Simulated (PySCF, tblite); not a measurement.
# C₅H₅BrF radical: geometry, infrared bands and EPR parameters

Wanted: the infrared bands and EPR parameters of C₅H₅BrF radical (`FC1=C[C@H]([CH]Br)C1`), by calculation.

The runs use tblite 0.8.0 and PySCF 2.14.0, with density-fitted response routines of our own; the level of theory stands in each step. All values are computed, except where a source is named. Atoms count from 0, in the outputs and in this text.

### 1 The starting structure

12 atoms, charge 0, multiplicity 2; geometry from: force field or distance geometry start.

Bonds of the start (Å): F0–C1 1.36, C1–C2 1.31, C2–C3 1.43, C3–C4 1.51, C4–Br5 1.92, C3–C6 1.49, C6–C1 1.45, C2–H7 1.11, C3–H8 1.14, C4–H9 1.09, C6–H10 1.12, C6–H11 1.11.

### 2 Geometry optimisation with GFN2-xTB

What the job is given:

```
{"job": {"kind": "relax", "xc": "GFN2-xTB", "basis": "xTB"}, "charge": 0, "multiplicity": 2}
F     -2.366000     0.968500    -1.075700
C     -1.276800     0.527000    -0.392400
C     -0.244400     1.109900     0.155500
C      0.346600    -0.100600     0.622300
C      1.690100    -0.500700     0.065400
Br     1.762300    -0.492600    -1.852100
C     -0.823600    -0.793700     0.012700
H      0.045300     2.183100     0.217300
H      0.330200    -0.122200     1.760900
H      2.547000    -0.015000     0.542900
H     -1.432000    -1.331200     0.783900
H     -0.577700    -1.433200    -0.866800
```

The run is started by

```console
$ OMP_NUM_THREADS=1 python probes_run.py task.json out
```

This one command runs all jobs of the session in turn.

The program printed:

```text
step      E/eV     max force
  0    -596.62538    5.441
  1    -596.95271    3.203
  2    -597.05440    1.093
  3    -597.09541    0.526
  4    -597.14296    0.450
  5    -597.17111    0.374
  6    -597.18184    0.349
  7    -597.19054    0.209
  8    -597.19614    0.227
  9    -597.19952    0.148
 10    -597.20130    0.126
 11    -597.20287    0.110
 12    -597.20444    0.119
 13    -597.20564    0.080
 14    -597.20632    0.054
 15    -597.20681    0.058
 16    -597.20745    0.081
 17    -597.20830    0.088
 18    -597.20915    0.088
 19    -597.20975    0.070
 20    -597.21010    0.063
 21    -597.21037    0.043
 22    -597.21062    0.048
 23    -597.21087    0.045
 24    -597.21111    0.049
 25    -597.21135    0.048
 26    -597.21159    0.047
 27    -597.21182    0.051
 28    -597.21204    0.047
 29    -597.21230    0.053
 30    -597.21261    0.056
 31    -597.21297    0.053
 32    -597.21335    0.051
 33    -597.21373    0.058
 34    -597.21409    0.055
 35    -597.21434    0.034
 36    -597.21445    0.021
 37    -597.21449    0.019
 38    -597.21451    0.019
 39    -597.21456    0.020
 40    -597.21462    0.023
 41    -597.21469    0.021
 42    -597.21474    0.018
 43    -597.21479    0.022
 44    -597.21486    0.026
 45    -597.21496    0.034
 46    -597.21507    0.029
 47    -597.21515    0.022
 48    -597.21520    0.021
 49    -597.21525    0.026
 50    -597.21532    0.028
 51    -597.21538    0.022
 52    -597.21541    0.017
 53    -597.21544    0.014
 54    -597.21545    0.011
 55    -597.21547    0.011
 56    -597.21548    0.011
 57    -597.21551    0.018
 58    -597.21555    0.028
 59    -597.21562    0.029
 60    -597.21570    0.022
 61    -597.21575    0.017
 62    -597.21579    0.016
 63    -597.21583    0.016
 64    -597.21585    0.011
 65    -597.21586    0.006
```

The steps of the relaxation: (not every step is listed)

```tsv
step	energy from step 0 (eV)	largest force (eV/Å)
0	0.0000	5.4410
1	-0.3273	3.2029
2	-0.4290	1.0930
3	-0.4700	0.5258
4	-0.5176	0.4496
5	-0.5457	0.3744
6	-0.5565	0.3490
7	-0.5652	0.2093
8	-0.5708	0.2273
13	-0.5803	0.0797
18	-0.5838	0.0880
23	-0.5855	0.0452
28	-0.5867	0.0469
33	-0.5884	0.0585
38	-0.5891	0.0186
43	-0.5894	0.0225
48	-0.5898	0.0215
53	-0.5901	0.0140
58	-0.5902	0.0279
60	-0.5903	0.0224
61	-0.5904	0.0174
62	-0.5904	0.0157
63	-0.5905	0.0159
64	-0.5905	0.0114
65	-0.5905	0.0060
```

Close pairs (by a distance rule), those that changed most:

```tsv
bond	before (Å)	after (Å)	change (Å)
C2–C3	1.426	1.533	+0.107
C3–C6	1.490	1.570	+0.079
C4–Br5	1.919	1.858	-0.060
C3–H8	1.139	1.092	-0.047
C3–C4	1.508	1.465	-0.044
C2–H7	1.113	1.071	-0.042
C1–C6	1.454	1.494	+0.040
C6–H10	1.120	1.088	-0.032
```

The end geometry stands in the next job.

### 3 Harmonic vibrations with GFN2-xTB

What the job is given:

```
{"job": {"kind": "ir", "xc": "GFN2-xTB", "basis": "xTB"}, "charge": 0, "multiplicity": 2}
F     -2.451903     0.898936    -1.005494
C     -1.329012     0.545951    -0.382393
C     -0.301603     1.220099     0.111376
C      0.379620    -0.059022     0.611528
C      1.690185    -0.370335     0.036402
Br     1.930200    -0.393662    -1.806320
C     -0.859083    -0.815292     0.013677
H      0.005969     2.245921     0.145205
H      0.437757    -0.121520     1.699882
H      2.596072    -0.331288     0.612332
H     -1.473179    -1.333737     0.747284
H     -0.623824    -1.486739    -0.809506
```

The program printed:

```text
mode    cm-1     km/mol
  1      60.8      1.78
  2      69.1      2.23
  3     205.4      1.09
  4     237.3     15.24
  5     340.1     22.95
  6     422.0      0.93
  7     441.4      0.45
  8     516.0      9.17
  9     609.3      5.23
 10     695.5     11.63
 11     778.4     25.72
 12     868.5      1.07
 13     934.9      1.42
 14     967.7     39.23
 15     995.8     39.66
 16    1043.0      2.12
 17    1102.4      4.48
 18    1126.6     10.28
 19    1148.8      5.85
 20    1173.4     16.16
 21    1225.2     50.11
 22    1267.2     39.27
 23    1297.0    100.26
 24    1436.2     13.75
 25    1729.0    150.58
 26    2960.3     14.27
 27    3004.5     24.01
 28    3014.0     16.18
 29    3117.8      7.76
 30    3160.5      9.71
```

The strongest bands and the atoms that carry them (share of the mass-weighted mode):

```tsv
cm⁻¹	km/mol	atoms
778	25.7	H7 58 %, C2 26 %
968	39.2	C6 27 %, H10 17 %, C3 15 %, C2 13 %
996	39.7	C6 36 %, C2 15 %, H11 12 %, F0 10 %
1225	50.1	H9 54 %, C4 30 %, C3 10 %
1267	39.3	H8 34 %, C3 24 %, C1 15 %, C6 11 %
1297	100.3	C1 41 %, H8 15 %, C3 14 %, C6 14 %
1729	150.6	C1 58 %, C2 36 %
3004	24.0	H10 77 %, H11 13 %
```

### 4 g tensor and hyperfine couplings: B3LYP/def2-TZVP-core+pcH-1

The job, as its differences from that of step 3:

```diff
@@ -1,2 +1,2 @@
-{"job": {"kind": "ir", "xc": "GFN2-xTB", "basis": "xTB"}, "charge": 0, "multiplicity": 2}
+{"job": {"kind": "epr", "basis": "pcH-1"}, "charge": 0, "multiplicity": 2}
 F     -2.451903     0.898936    -1.005494
```

Method: UKS B3LYP, def2-TZVP-core on Br, pcH-1 on C F H, non-relativistic, mean-field spin-orbit, GIAO.

The program printed:

```text
UKS, coarse grid
  cycle   1  E = -2867.40397416  |g| = 1.60e+00
  cycle   2  E = -2867.37808604  |g| = 7.20e-01
  cycle   3  E = -2867.40850469  |g| = 4.71e-01
  cycle   4  E = -2867.47641130  |g| = 1.28e-01
  cycle   5  E = -2867.48369478  |g| = 3.11e-02
  cycle   6  E = -2867.48405292  |g| = 9.06e-03
  cycle   7  E = -2867.48407850  |g| = 3.02e-03
  cycle   8  E = -2867.48408279  |g| = 9.14e-04
UKS, final grid
  cycle   1  E = -2867.48413572  |g| = 9.72e-04
  cycle   2  E = -2867.48413532  |g| = 1.42e-03
  cycle   3  E = -2867.48413620  |g| = 1.94e-04
  cycle   4  E = -2867.48413621  |g| = 8.42e-05
  cycle   5  E = -2867.48413622  |g| = 5.19e-05
  cycle   6  E = -2867.48413623  |g| = 2.19e-05
E = -2867.48413623 Eh   <S^2> = 0.7547 (exact 0.7500)
g shifts (ppm)      1          2          3
  rmc          -177       -177       -177
  gc             -7         37         41
  oz_so       -3081      17777      27239
  total       -3264      17638      27104
hyperfine (MHz)  atom isotope    a_iso     a_fc   dipolar eigenvalues
    0   19F       0.12       0.12     -9.30     -3.68     12.98
    1   13C      -4.24      -4.26     -2.13      0.86      1.26
    2   13C      71.67      71.67     -7.06     -5.60     12.66
    3   13C     -30.65     -30.78     -1.87     -1.31      3.18
    4   13C     126.91     124.10    -78.96    -77.52    156.48
    5  79Br       6.95      13.81   -137.98    -73.65    211.63
    6   13C      42.67      42.67     -5.25     -4.64      9.89
    7    1H      -0.19      -0.19     -4.17     -1.56      5.74
    8    1H       3.53       3.49     -5.04     -4.14      9.18
    9    1H     -57.31     -57.88    -36.60     -1.52     38.11
   10    1H       4.75       4.75     -3.08     -1.54      4.61
   11    1H      -3.91      -3.94     -4.80     -1.51      6.31
```

It took 2.8 min on 1 thread of Arm Neoverse V1, shared host; peak memory 1.2 GiB.

Principal g values 1.99905, 2.01996, 2.02942; g(iso) = 2.01615, against 2.00232 for a free electron.

Hyperfine couplings, nucleus by nucleus at this fixed geometry (no averaging over rotations):

```tsv
nuclei	isotope	a(iso) (MHz)	a(iso) (G, at g = 2.0023)	largest dipolar term (MHz)
C4	13C	126.9	45.3	156.5
C2	13C	71.7	25.6	12.7
H9	1H	-57.3	-20.4	38.1
C6	13C	42.7	15.2	9.9
C3	13C	-30.6	-10.9	3.2
Br5	79Br	7.0	2.5	211.6
H10	1H	4.7	1.7	4.6
C1	13C	-4.2	-1.5	-2.1
H11	1H	-3.9	-1.4	6.3
H8	1H	3.5	1.3	9.2
H7	1H	-0.2	-0.1	5.7
F0	19F	0.1	0.0	13.0
```

Mulliken spin populations:

```tsv
atom	value (e)
F0	0.00
C1	0.00
C2	0.06
C3	-0.08
C4	0.94
Br5	0.07
C6	0.05
H7	0.00
H8	0.00
H9	-0.04
H10	0.00
H11	0.00
```

In first order the couplings over 0.8 MHz of 1H, 79Br give 64 distinct lines over 32.2 G.

Orbitals, density, ELF and potential are computed afterwards from the orbital file.

ELF in a plane through or near 5 of the atoms.

Ten even steps from ' ' (0.00) to '@' (1.00):
```
                                                        
                                                        
                                                        
                        ::##%%##==..                    
                        ##@@@@@@@@++                    
                        ##@@@@@@@@++                    
              ....      --%%@@%%**--..                  
          ..::------..  --**::==++##--  ..::::          
        ==##@@@@%%****++**%%##--%%%%++----++==::        
        ##@@@@@@@@==%%%%++****::==::==----++==::        
        **%%@@@@%%::**@@++##%%++%%@@**::..::::..        
        ..==##%%%%%%##**++%%%%::--##++                  
            ::++####==....==++--++**==..                
            ..--++==..    --++****##++..                
                          ....::::::::                  
                                                        
                                                        
                                                        
                                                        
                                                        
```
The map spans 10.5 Å across and 9.6 Å up, centred on the molecule. Atoms in the plane (x, y in Å): C2 (0.5, 1.2), C4 (-1.7, -0.1), C6 (0.7, -0.9), H7 (0.3, 2.2), H9 (-2.7, 0.1).

log10 of the density (e/Å³) in the same plane.

Ten even steps from '0' (-4.0) to '9' (1.1):
```
0000000000000000000000000000
0000000000000000000000000000
0000000000001222210000000000
0000000000123344332100000000
0000000001234566543210000000
0000001122345777654321000000
0000123334446788765444320000
0001234455556789776555432000
0012456677677788887666543000
0013457888878877887776543000
0013457788888877887655442000
0012446677777789876554321000
0001234555555678876543100000
0000123444445667765432100000
0000012223333455554321000000
0000000111122334443220000000
0000000000001122221100000000
0000000000000000000000000000
0000000000000000000000000000
0000000000000000000000000000
```
The map spans 10.5 Å across and 9.6 Å up, centred on the molecule. Atoms in the plane (x, y in Å): C2 (0.5, 1.2), C4 (-1.7, -0.1), C6 (0.7, -0.9), H7 (0.3, 2.2), H9 (-2.7, 0.1).

On the surface of density 0.002 e/bohr³ the electrostatic potential runs from -0.69 V near F0 to 1.10 V near H9.

The spin density lies nearest to C4 62 %; Br5 14 %; H9 9 %.

### 5 What came out

| quantity | value |
| --- | --- |
| strongest single infrared mode (GFN2-xTB) | 1729 cm⁻¹, 151 km/mol |
| zero-point energy (GFN2-xTB) | 51.4 kcal/mol |
| g(iso) (B3LYP) | 2.01615 |
| ⟨S²⟩ | 0.755 (exact 0.75) |
| largest a(iso) | 13C on C4, 126.9 MHz |
| potential on the surface of density 0.002 e/bohr³, 1st and 99th percentile | -0.69 V and 1.10 V |

Relaxing lowered the energy by 0.590 eV in 65 steps; the close pair that moved most is C2–C3, from 1.426 to 1.533 Å. All 30 modes are real, so the xTB geometry is a minimum. The strongest single mode, at 1729 cm⁻¹, moves mainly C1 and C2. GFN2-xTB is a fitted tight-binding method: band positions and strengths are rough. Its intensities can rank the bands wrongly. C4 carries the largest spin population, 0.94 e. The isotropic g lies 13.8 ppt above the free-electron value. The hyperfine terms hold no scalar relativity, which the heavier nuclei need. The conformer search found further structures of the same energy, which may be mirror or relabelled copies of this one.
